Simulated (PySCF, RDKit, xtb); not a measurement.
# Solving C2H5Sn−, step by step, part 3 of 4

Only the formula C2H5Sn− is given (charge -1). Aim: find the structure of lowest free energy at 298.15 K, then its properties.

xtb, the unnamed code and PySCF; isolated molecules. Earlier steps stand in the parts before.

**6. Refinement at PBE0-D3(BJ)/def2-SVPD**

4 candidates are relaxed at PBE0-D3(BJ)/def2-SVPD (chosen among the lowest in one piece). The first, c474a:

Input file mol.xyz:

```xyz
8
C2H5Sn
C      0.060504     0.243419     1.220579
C      0.975899     0.868600     0.213167
Sn     1.911025    -0.978039     1.030287
H     -0.105061     0.843309     2.116079
H     -0.894711    -0.090138     0.829084
H      0.582013     0.921499    -0.796261
H      1.366226     1.845091     0.501509
H      1.193150    -2.033573    -0.276919
```

Input file calc.py:

```python
from pyscf import gto, dft
from pyscf.geomopt.geometric_solver import kernel as optimise

mol = gto.M(
    atom='mol.xyz',
    basis='def2-svpd',
    ecp={'Sn': 'def2-svp'},
    verbose=3,
    max_memory=3720,
    charge=-1,
)

myscf = dft.RKS(mol)
myscf.xc = 'pbe0'
myscf = myscf.density_fit(auxbasis='def2-universal-jkfit')
myscf.max_cycle = 100
myscf.conv_tol = 1e-09
myscf.disp = 'd3bj'
myscf.grids.level = 3
converged, mol_eq = optimise(myscf, maxsteps=120, convergence_set='GAU')
print('converged:', converged)
print(mol_eq.tostring())

myscf.reset(mol_eq)
mol = mol_eq
myscf.kernel()
if not myscf.converged:
    myscf = myscf.newton().run(myscf.mo_coeff, myscf.mo_occ)
energy = myscf.e_tot
print('E(%s) = %.9f' % ('PBE0', energy))
```

On the command line:

```console
OMP_NUM_THREADS=2 python calc.py
```

What it wrote:

```text
#|     Arguments passed to driver run_optimizer():      |#
convergence_set           GAU
maxiter                   120
----------------------------------------------------------
Custom engine selected.
Bonds will be generated from interatomic distances less than 1.20 times sum of covalent radii
24 internal coordinates being used (instead of 24 Cartesians)
Internal coordinate system (atoms numbered from 1):
Distance 1-2
Distance 1-3
Distance 1-4
Distance 1-5
Distance 2-3
Distance 2-6
Distance 2-7
Distance 3-8
Angle 2-1-3
Angle 2-1-4
Angle 2-1-5
Angle 3-1-4
Angle 3-1-5
Angle 4-1-5
Angle 1-2-3
Angle 1-2-6
Angle 1-2-7
Angle 3-2-6
Angle 3-2-7
Angle 6-2-7
Angle 1-3-2
Angle 1-3-8
Angle 2-3-8
Dihedral 3-1-2-6
Dihedral 3-1-2-7
Dihedral 4-1-2-3
Dihedral 4-1-2-6
Dihedral 4-1-2-7
Dihedral 5-1-2-3
Dihedral 5-1-2-6
Dihedral 5-1-2-7
Dihedral 2-1-3-8
Dihedral 4-1-3-2
Dihedral 4-1-3-8
Dihedral 5-1-3-2
Dihedral 5-1-3-8
Dihedral 1-2-3-8
Dihedral 6-2-3-1
Dihedral 6-2-3-8
Dihedral 7-2-3-1
Dihedral 7-2-3-8
Translation-X 1-8
Translation-Y 1-8
Translation-Z 1-8
Rotation-A 1-8
Rotation-B 1-8
Rotation-C 1-8
> ===== Optimization Info: ====
> Job type: Energy minimization
> Maximum number of optimization cycles: 120
> Initial / maximum trust radius (Angstrom): 0.100 / 0.300
> Convergence Criteria:
> Will converge when all 5 criteria are reached:
>  |Delta-E| < 1.00e-06
>  RMS-Grad  < 3.00e-04
>  Max-Grad  < 4.50e-04
>  RMS-Disp  < 1.20e-03
>  Max-Disp  < 1.80e-03
> === End Optimization Info ===

Geometry optimization cycle 1
Cartesian coordinates (Angstrom)
 Atom        New coordinates             dX        dY        dZ
   C   0.060504   0.243419   1.220579    0.000000  0.000000 -0.000000
   C   0.975899   0.868600   0.213167    0.000000  0.000000  0.000000
  Sn   1.911025  -0.978039   1.030287    0.000000  0.000000  0.000000
   H  -0.105061   0.843309   2.116079    0.000000  0.000000  0.000000
   H  -0.894711  -0.090138   0.829084    0.000000  0.000000  0.000000
   H   0.582013   0.921499  -0.796261    0.000000  0.000000  0.000000
   H   1.366226   1.845091   0.501509    0.000000  0.000000  0.000000
   H   1.193150  -2.033573  -0.276919    0.000000  0.000000  0.000000

WARN: Mole.unit (angstrom) is changed to Bohr

converged SCF energy = -293.352919644693
--------------- DFRKS_Scanner gradients ---------------
         x                y                z
0 C     0.0035606963    -0.0094816362     0.0011437215
1 C     0.0065933311    -0.0073328587    -0.0024298870
2 Sn    -0.0071655482     0.0103613097    -0.0000403937
3 H    -0.0014366785     0.0003894466    -0.0077171884
4 H     0.0063290637     0.0080223794     0.0024766287
5 H    -0.0004685177     0.0033767954     0.0099738150
6 H    -0.0068723865    -0.0034098487    -0.0016531392
7 H    -0.0005564242    -0.0019268573    -0.0017359801
----------------------------------------------
cycle 1: E = -293.352919645  dE = -293.353  norm(grad) = 0.0267915
Step    0 : Gradient = 9.472e-03/1.260e-02 (rms/max) Energy = -293.3529196447
Hessian Eigenvalues: 2.83623e-02 4.11559e-02 4.92632e-02 ... 3.47633e-01 3.54111e-01 3.54152e-01

Geometry optimization cycle 2
Cartesian coordinates (Angstrom)
 Atom        New coordinates             dX        dY        dZ
   C   0.041596   0.259094   1.221229   -0.018908  0.015675  0.000650
   C   0.964079   0.889244   0.206246   -0.011820  0.020644 -0.006921
  Sn   1.915261  -0.986582   1.028241    0.004236 -0.008543 -0.002046
   H  -0.115134   0.822427   2.152350   -0.010073 -0.020882  0.036271
   H  -0.916809  -0.122462   0.844414   -0.022098 -0.032324  0.015330
   H   0.606063   0.920723  -0.831491    0.024050 -0.000776 -0.035230
   H   1.404103   1.857621   0.484621    0.037877  0.012530 -0.016888
   H   1.191280  -2.019789  -0.269572   -0.001870  0.013784  0.007347
converged SCF energy = -293.355104832329
--------------- DFRKS_Scanner gradients ---------------
         x                y                z
0 C     0.0015248813    -0.0079677488     0.0044309303
1 C     0.0080348008    -0.0034788136    -0.0028842136
2 Sn    -0.0023745377     0.0023667313    -0.0006690712
3 H    -0.0023060850     0.0016470918    -0.0004167783
4 H    -0.0021103725     0.0026039906     0.0004146793
5 H    -0.0015366967     0.0030202966    -0.0002022354
6 H    -0.0017261876     0.0019852010    -0.0009690386
7 H     0.0004756395    -0.0001768383     0.0003147801
----------------------------------------------
cycle 2: E = -293.355104832  dE = -0.00218519  norm(grad) = 0.0148816
Step    1 : Displace = 3.331e-02/4.324e-02 (rms/max) Trust = 1.000e-01 (=) Grad = 5.261e-03/9.244e-03 (rms/max) E (change) = -293.3551048323 (-2.185e-03) Quality = 1.229
Hessian Eigenvalues: 2.83608e-02 3.08410e-02 4.11562e-02 ... 3.49778e-01 3.54131e-01 4.31305e-01

Geometry optimization cycle 3
Cartesian coordinates (Angstrom)
 Atom        New coordinates             dX        dY        dZ
   C   0.032550   0.276319   1.215667   -0.009046  0.017226 -0.005562
   C   0.948968   0.902356   0.207457   -0.015111  0.013112  0.001211
  Sn   1.915833  -0.984285   1.029477    0.000572  0.002298  0.001236
   H  -0.113099   0.812607   2.164604    0.002035 -0.009820  0.012255
   H  -0.913842  -0.144955   0.847554    0.002967 -0.022493  0.003140
   H   0.621576   0.906521  -0.842041    0.015513 -0.014202 -0.010549
   H   1.419722   1.857739   0.481245    0.015619  0.000118 -0.003375
   H   1.181081  -2.005996  -0.270351   -0.010199  0.013793 -0.000779
converged SCF energy = -293.35581573478
--------------- DFRKS_Scanner gradients ---------------
         x                y                z
0 C     0.0013200538    -0.0039602076     0.0024033880
1 C     0.0042874546    -0.0019194727    -0.0009513351
2 Sn    -0.0007289759     0.0004558856    -0.0003739902
3 H    -0.0015295830     0.0010116849     0.0010892782
4 H    -0.0028045386     0.0005275468    -0.0000204586
5 H    -0.0010025971     0.0017864568    -0.0020036657
6 H     0.0000155594     0.0020395728    -0.0005528634
7 H     0.0004217380     0.0000583354     0.0004288527
----------------------------------------------
cycle 3: E = -293.355815735  dE = -0.000710902  norm(grad) = 0.00853164
Step    2 : Displace = 1.836e-02/2.325e-02 (rms/max) Trust = 1.414e-01 (+) Grad = 3.016e-03/4.817e-03 (rms/max) E (change) = -293.3558157348 (-7.109e-04) Quality = 1.435
Hessian Eigenvalues: 1.92590e-02 2.83626e-02 4.11564e-02 ... 3.49537e-01 3.54132e-01 4.16429e-01

Geometry optimization cycle 4
Cartesian coordinates (Angstrom)
 Atom        New coordinates             dX        dY        dZ
   C   0.026783   0.292159   1.209196   -0.005766  0.015840 -0.006471
   C   0.934900   0.912422   0.210160   -0.014069  0.010066  0.002704
  Sn   1.915821  -0.980661   1.030825   -0.000012  0.003624  0.001348
   H  -0.107795   0.808179   2.167917    0.005304 -0.004427  0.003313
   H  -0.902488  -0.163201   0.847167    0.011354 -0.018246 -0.000387
   H   0.634318   0.888637  -0.843908    0.012743 -0.017885 -0.001867
   H   1.426424   1.854736   0.482202    0.006701 -0.003003  0.000957
   H   1.168743  -1.991907  -0.273642   -0.012338  0.014089 -0.003291
converged SCF energy = -293.356097580747
--------------- DFRKS_Scanner gradients ---------------
         x                y                z
0 C     0.0009659943    -0.0001176816    -0.0003679303
1 C    -0.0000259924    -0.0008019661     0.0006743528
2 Sn     0.0000568174    -0.0000588994     0.0000115959
3 H    -0.0003888836     0.0000479695     0.0005569145
4 H    -0.0009814278    -0.0001017299     0.0000781810
5 H    -0.0001315396     0.0005009635    -0.0008553534
6 H     0.0003415292     0.0005358078    -0.0002191443
7 H     0.0001405858    -0.0000051237     0.0001402593
----------------------------------------------
cycle 4: E = -293.356097581  dE = -0.000281846  norm(grad) = 0.00226324
Step    3 : Displace = 1.607e-02/2.176e-02 (rms/max) Trust = 2.000e-01 (+) Grad = 8.002e-04/1.048e-03 (rms/max) E (change) = -293.3560975807 (-2.818e-04) Quality = 1.118
Hessian Eigenvalues: 1.84944e-02 2.83627e-02 4.11569e-02 ... 3.49507e-01 3.54132e-01 3.92764e-01

Geometry optimization cycle 5
Cartesian coordinates (Angstrom)
 Atom        New coordinates             dX        dY        dZ
   C   0.026678   0.293861   1.208605   -0.000105  0.001702 -0.000591
   C   0.933971   0.913463   0.210451   -0.000929  0.001041  0.000291
  Sn   1.915922  -0.980123   1.030821    0.000101  0.000538 -0.000004
   H  -0.106242   0.809474   2.166762    0.001553  0.001294 -0.001156
   H  -0.898593  -0.166087   0.845979    0.003895 -0.002887 -0.001188
   H   0.636208   0.884031  -0.842948    0.001890 -0.004606  0.000960
   H   1.425609   1.854433   0.483337   -0.000815 -0.000303  0.001136
   H   1.165636  -1.988617  -0.275173   -0.003108  0.003290 -0.001531
converged SCF energy = -293.35610926228
--------------- DFRKS_Scanner gradients ---------------
         x                y                z
0 C     0.0003143148     0.0001499265    -0.0004023569
1 C    -0.0003471963    -0.0003124050     0.0002855600
2 Sn     0.0000860881    -0.0000004352     0.0000764895
3 H    -0.0000692129    -0.0000739261     0.0001211850
4 H    -0.0001880523     0.0000378137     0.0000958740
5 H     0.0000103986     0.0001928352    -0.0001178270
6 H     0.0001245143     0.0000436346    -0.0000693173
7 H     0.0000457914    -0.0000379796     0.0000292688
----------------------------------------------
cycle 5: E = -293.356109262  dE = -1.16815e-05  norm(grad) = 0.000863032
Step    4 : Displace = 3.262e-03/5.030e-03 (rms/max) Trust = 2.828e-01 (+) Grad = 3.051e-04/5.474e-04 (rms/max) E (change) = -293.3561092623 (-1.168e-05) Quality = 1.207
Hessian Eigenvalues: 1.93264e-02 2.83538e-02 4.11271e-02 ... 3.49547e-01 3.54132e-01 4.12540e-01

Geometry optimization cycle 6
Cartesian coordinates (Angstrom)
 Atom        New coordinates             dX        dY        dZ
   C   0.027244   0.293851   1.208757    0.000566 -0.000011  0.000152
   C   0.934716   0.913526   0.210345    0.000745  0.000063 -0.000106
  Sn   1.916104  -0.980083   1.030486    0.000183  0.000040 -0.000336
   H  -0.105644   0.810631   2.166034    0.000598  0.001157 -0.000728
   H  -0.896710  -0.167316   0.845246    0.001883 -0.001228 -0.000732
   H   0.637130   0.881867  -0.842723    0.000922 -0.002164  0.000225
   H   1.424991   1.854838   0.483618   -0.000618  0.000404  0.000281
   H   1.164132  -1.986814  -0.276182   -0.001504  0.001803 -0.001009
converged SCF energy = -293.35611106039
--------------- DFRKS_Scanner gradients ---------------
         x                y                z
0 C    -0.0000106196     0.0000605344    -0.0001557585
1 C    -0.0001778602    -0.0000665362    -0.0000034933
2 Sn     0.0000366405     0.0000426472     0.0000608582
3 H     0.0000405077    -0.0000487747    -0.0000139688
4 H     0.0000368859     0.0000533406     0.0000426469
5 H     0.0000114727     0.0000547262     0.0000672175
6 H     0.0000299162    -0.0000683547     0.0000222416
7 H     0.0000094544    -0.0000279138    -0.0000007824
----------------------------------------------
cycle 6: E = -293.35611106  dE = -1.79811e-06  norm(grad) = 0.000309503
Step    5 : Displace = 1.579e-03/2.598e-03 (rms/max) Trust = 3.000e-01 (+) Grad = 1.094e-04/1.899e-04 (rms/max) E (change) = -293.3561110604 (-1.798e-06) Quality = 1.213
Hessian Eigenvalues: 1.97520e-02 2.82527e-02 3.54624e-02 ... 3.49544e-01 3.54136e-01 4.36701e-01

Geometry optimization cycle 7
Cartesian coordinates (Angstrom)
 Atom        New coordinates             dX        dY        dZ
   C   0.027924   0.293687   1.208860    0.000681 -0.000164  0.000103
   C   0.935603   0.913462   0.210155    0.000887 -0.000064 -0.000191
  Sn   1.916425  -0.980271   1.030033    0.000320 -0.000188 -0.000453
   H  -0.105408   0.811259   2.165657    0.000236  0.000628 -0.000377
   H  -0.895661  -0.167908   0.844876    0.001049 -0.000593 -0.000371
   H   0.637911   0.880805  -0.842876    0.000781 -0.001062 -0.000153
   H   1.424904   1.855337   0.483243   -0.000087  0.000499 -0.000375
   H   1.163464  -1.985821  -0.276937   -0.000668  0.000992 -0.000756
converged SCF energy = -293.356111441099
--------------- DFRKS_Scanner gradients ---------------
         x                y                z
0 C    -0.0000883289    -0.0000124353     0.0000006007
1 C    -0.0000280243     0.0000185016    -0.0000929634
2 Sn     0.0000013396     0.0000408358     0.0000292597
3 H     0.0000483543    -0.0000087015    -0.0000203825
4 H     0.0000437256     0.0000199384     0.0000009824
5 H    -0.0000037837     0.0000033904     0.0000534953
6 H     0.0000036121    -0.0000521505     0.0000482979
7 H    -0.0000006352    -0.0000095320    -0.0000002415
----------------------------------------------
cycle 7: E = -293.356111441  dE = -3.80709e-07  norm(grad) = 0.000182856
Step    6 : Displace = 8.531e-04/1.424e-03 (rms/max) Trust = 3.000e-01 (=) Grad = 6.465e-05/9.884e-05 (rms/max) E (change) = -293.3561114411 (-3.807e-07) Quality = 1.082
Hessian Eigenvalues: 1.97520e-02 2.82527e-02 3.54624e-02 ... 3.49544e-01 3.54136e-01 4.36701e-01
Converged! =D

converged: True
C           0.02792440        0.29368694        1.20886040
C           0.93560295        0.91346205        0.21015461
Sn          1.91642484       -0.98027090        1.03003264
H          -0.10540847        0.81125918        2.16565679
H          -0.89566116       -0.16790829        0.84487565
H           0.63791056        0.88080496       -0.84287611
H           1.42490397        1.85533676        0.48324297
H           1.16346376       -1.98582136       -0.27693746
converged SCF energy = -293.356111440957
E(PBE0) = -293.356111441
```

It took 58 s on 2 threads of Intel Xeon Platinum 8259CL at 2.50GHz (Skylake/Cascade Lake), shared host; peak memory 1.1 GiB.

Energy change by step (eV): 0.0000, -0.0595, -0.0788, -0.0865, -0.0868, -0.0868, -0.0869.

After the run. Bond lengths: C1–C2 1.485 Å, C1–Sn3 2.285 Å, C2–Sn3 2.285 Å, C1–H4 1.096 Å, C1–H5 1.095 Å, C2–H6 1.095 Å, C2–H7 1.096 Å, Sn3–H8 1.813 Å. Some angles: C1–C2–Sn3 71.0°, C2–C1–Sn3 71.0°, C1–Sn3–C2 37.9°, C1–C2–H6 117.9°, C1–C2–H7 117.6°, Sn3–C2–H6 115.9°, Sn3–C2–H7 115.5°, C2–C1–H4 117.7°, C2–C1–H5 117.9°, Sn3–C1–H4 115.6°.

**7. Ranking at PBE0-D3(BJ)/def2-SVPD**

| label | spin | r2SCAN-D4/def2-SVPD (kcal/mol) | PBE0-D3(BJ)/def2-SVPD, relaxed (kcal/mol) | time |
| --- | --- | --- | --- | --- |
| c474a | singlet | 0.0 | 0.0 | 58 s |
| c804a | singlet | 4.5 | 5.8 | 95 s |
| c443a | singlet | 4.7 | 5.8 | 1.7 min |
| c723a | singlet | 9.6 | 8.4 | 2.3 min |

c474a: Bond lengths: C1–C2 1.485 Å, C1–Sn3 2.285 Å, C2–Sn3 2.285 Å, C1–H4 1.096 Å, C1–H5 1.095 Å, C2–H6 1.095 Å, C2–H7 1.096 Å, Sn3–H8 1.813 Å. Some angles: C1–C2–Sn3 71.0°, C2–C1–Sn3 71.0°, C1–Sn3–C2 37.9°, C1–C2–H6 117.9°, C1–C2–H7 117.6°, Sn3–C2–H6 115.9°, Sn3–C2–H7 115.5°, C2–C1–H4 117.7°, C2–C1–H5 117.9°, Sn3–C1–H4 115.6°.

c804a: Bond lengths: C1–C2 1.340 Å, C1–Sn3 2.243 Å, C1–H4 1.102 Å, C2–H5 1.101 Å, C2–H6 1.098 Å, Sn3–H7 1.807 Å, Sn3–H8 1.807 Å. Angles: C2–C1–Sn3 124.2°, C1–C2–H5 123.3°, C1–C2–H6 121.3°, C2–C1–H4 116.1°, Sn3–C1–H4 119.7°, C1–Sn3–H7 92.7°, C1–Sn3–H8 92.7°, H5–C2–H6 115.4°, H7–Sn3–H8 90.8°.

c443a: Bond lengths: C1–C2 1.342 Å, C2–Sn3 2.232 Å, C1–H4 1.101 Å, C1–H5 1.097 Å, C2–H6 1.103 Å, Sn3–H7 1.801 Å, Sn3–H8 1.803 Å. Angles: C1–C2–Sn3 128.0°, C1–C2–H6 115.4°, Sn3–C2–H6 116.2°, C2–C1–H4 123.0°, C2–C1–H5 121.4°, C2–Sn3–H7 93.1°, C2–Sn3–H8 93.4°, H4–C1–H5 115.6°, H7–Sn3–H8 92.9°.

c723a: Bond lengths: C1–C2 1.501 Å, C2–Sn3 2.050 Å, C1–H4 1.112 Å, C1–H5 1.112 Å, C1–H6 1.105 Å, C2–H7 1.101 Å, Sn3–H8 1.815 Å. Angles: C1–C2–Sn3 125.7°, C1–C2–H7 114.1°, Sn3–C2–H7 120.2°, C2–C1–H4 113.2°, C2–C1–H5 113.3°, C2–C1–H6 111.7°, C2–Sn3–H8 95.0°, H4–C1–H5 105.2°, H4–C1–H6 106.4°, H5–C1–H6 106.4°.

**8. Vibrations and thermal terms**

The lowest few go on as finalists (c723a drops out). In this search the thermal terms come from GFN2-xTB at its own nearest minimum. The first, c474a:

Input file start.xyz:

```xyz
8
c474a
C      0.027924     0.293687     1.208860
C      0.935603     0.913462     0.210155
Sn     1.916425    -0.980271     1.030033
H     -0.105408     0.811259     2.165657
H     -0.895661    -0.167908     0.844876
H      0.637911     0.880805    -0.842876
H      1.424904     1.855337     0.483243
H      1.163464    -1.985821    -0.276937
```

On the command line:

```console
xtb start.xyz --gfn 2 --ohess tight --chrg -1
```

What it wrote (excerpt; [...] marks lines left out):

```text
[...]
         ::                     SUMMARY                     ::
         :::::::::::::::::::::::::::::::::::::::::::::::::::::
         :: total energy              -9.086124624337 Eh    ::
         :: gradient norm              0.000113605138 Eh/a0 ::
         :: HOMO-LUMO gap              4.086191407731 eV    ::
         ::.................................................::
         :: SCC energy                -9.177652463666 Eh    ::
         :: -> isotropic ES            0.109086777218 Eh    ::
         :: -> anisotropic ES          0.003273743614 Eh    ::
         :: -> anisotropic XC          0.003436961691 Eh    ::
         :: -> dispersion             -0.005777335791 Eh    ::
         :: repulsion energy           0.091527839329 Eh    ::
         :: add. restraining           0.000000000000 Eh    ::
         :: total charge              -1.000000000000 e     ::
         :::::::::::::::::::::::::::::::::::::::::::::::::::::
[...]
          | TOTAL ENERGY               -9.086124624331 Eh   |
          | TOTAL ENTHALPY             -9.025037648077 Eh   |
          | TOTAL FREE ENERGY          -9.057977877820 Eh   |
          | GRADIENT NORM               0.000113565904 Eh/α |
[...]
```

**9. Zero-point energy and free-energy terms**

As xtb prints them, at 298.15 K, with its own treatment of low modes:

| label | SMILES | spin | lowest mode (cm⁻¹) | zero-point (kcal/mol) | G − E (kcal/mol) |
| --- | --- | --- | --- | --- | --- |
| c474a | [CH2]1[CH2][SnH-]1 | singlet | 390 | 35.1 | 17.7 |
| c804a | C=[CH][SnH2-] | singlet | 67 | 30.2 | 11.7 |
| c443a | C=[CH][SnH2-] | singlet | 18i | 30.3 | 11.7 |

c443a keeps an imaginary mode, a small one that points to a nearly free motion; the harmonic terms are rough for it.

**10. Energies at the top level**

Each finalist gets a single point at CCSD(T)/def2-SVPD + MP2/def2-TZVPPD - MP2/def2-SVPD.

c474a, CCSD(T)/def2-SVPD:

Input file mol.xyz:

```xyz
8
C2H5Sn
C      0.027924     0.293687     1.208860
C      0.935603     0.913462     0.210155
Sn     1.916425    -0.980271     1.030033
H     -0.105408     0.811259     2.165657
H     -0.895661    -0.167908     0.844876
H      0.637911     0.880805    -0.842876
H      1.424904     1.855337     0.483243
H      1.163464    -1.985821    -0.276937
```

Input file input.py:

```python
from pyscf import gto, scf, cc

molecule = gto.M(
    atom='mol.xyz',
    basis='def2-svpd',
    charge=-1,
    max_memory=3720,
    verbose=3,
    ecp={'Sn': 'def2-svp'},
)

mf = scf.RHF(molecule)
mf.max_cycle = 100
mf.conv_tol = 1e-09
mf.kernel()
if not mf.converged:
    mf = mf.newton().run(mf.mo_coeff, mf.mo_occ)

mycc = cc.CCSD(mf, frozen=6)
mycc.kernel()
e_t = mycc.ccsd_t()
etot = mycc.e_tot + e_t
print(f'total energy: {etot:.8f} hartree')
```

On the command line:

```console
OMP_NUM_THREADS=2 python input.py
```

What it wrote:

```text
converged SCF energy = -291.879868775273
E(CCSD) = -292.3534172110835  E_corr = -0.4735484358102376
CCSD(T) correction = -0.0206149940058624
total energy: -292.37403221 hartree
```

Run time: 49 s. Hardware: 2 threads of Intel Xeon Platinum 8259CL at 2.50GHz (Skylake/Cascade Lake), shared host; peak memory 0.95 GiB.

**11. c474a at MP2/def2-TZVPPD**

Input file input.py:

```python
from pyscf import gto, mp

system = gto.M(
    atom=[
    ('C', (0.027924, 0.293687, 1.208860)),
    ('C', (0.935603, 0.913462, 0.210155)),
    ('Sn', (1.916425, -0.980271, 1.030033)),
    ('H', (-0.105408, 0.811259, 2.165657)),
    ('H', (-0.895661, -0.167908, 0.844876)),
    ('H', (0.637911, 0.880805, -0.842876)),
    ('H', (1.424904, 1.855337, 0.483243)),
    ('H', (1.163464, -1.985821, -0.276937)),
],
    basis='def2-tzvppd',
    max_memory=3720,
    ecp={'Sn': 'def2-svp'},
    charge=-1,
    verbose=3,
)

myscf = system.RHF()
myscf.max_cycle = 100
myscf.conv_tol = 1e-09
myscf.kernel()
if not myscf.converged:
    myscf = myscf.newton().run(myscf.mo_coeff, myscf.mo_occ)

pt = mp.MP2(myscf, frozen=6).run()
e_tot = pt.e_tot
print('E = %.10f Eh' % e_tot)
```

On the command line:

```console
OMP_NUM_THREADS=2 python input.py
```

What it wrote:

```text
converged SCF energy = -291.973188268431
E(RMP2) = -292.679827694775  E_corr = -0.706639426343967
E(SCS-RMP2) = -292.649716068091  E_corr = -0.67652779965988
E = -292.6798276948 Eh
```

Run time: 24 s. Hardware: 2 threads of Intel Xeon Platinum 8259CL at 2.50GHz (Skylake/Cascade Lake), shared host; peak memory 2.7 GiB.

(Part 3 of 4 ends here.)
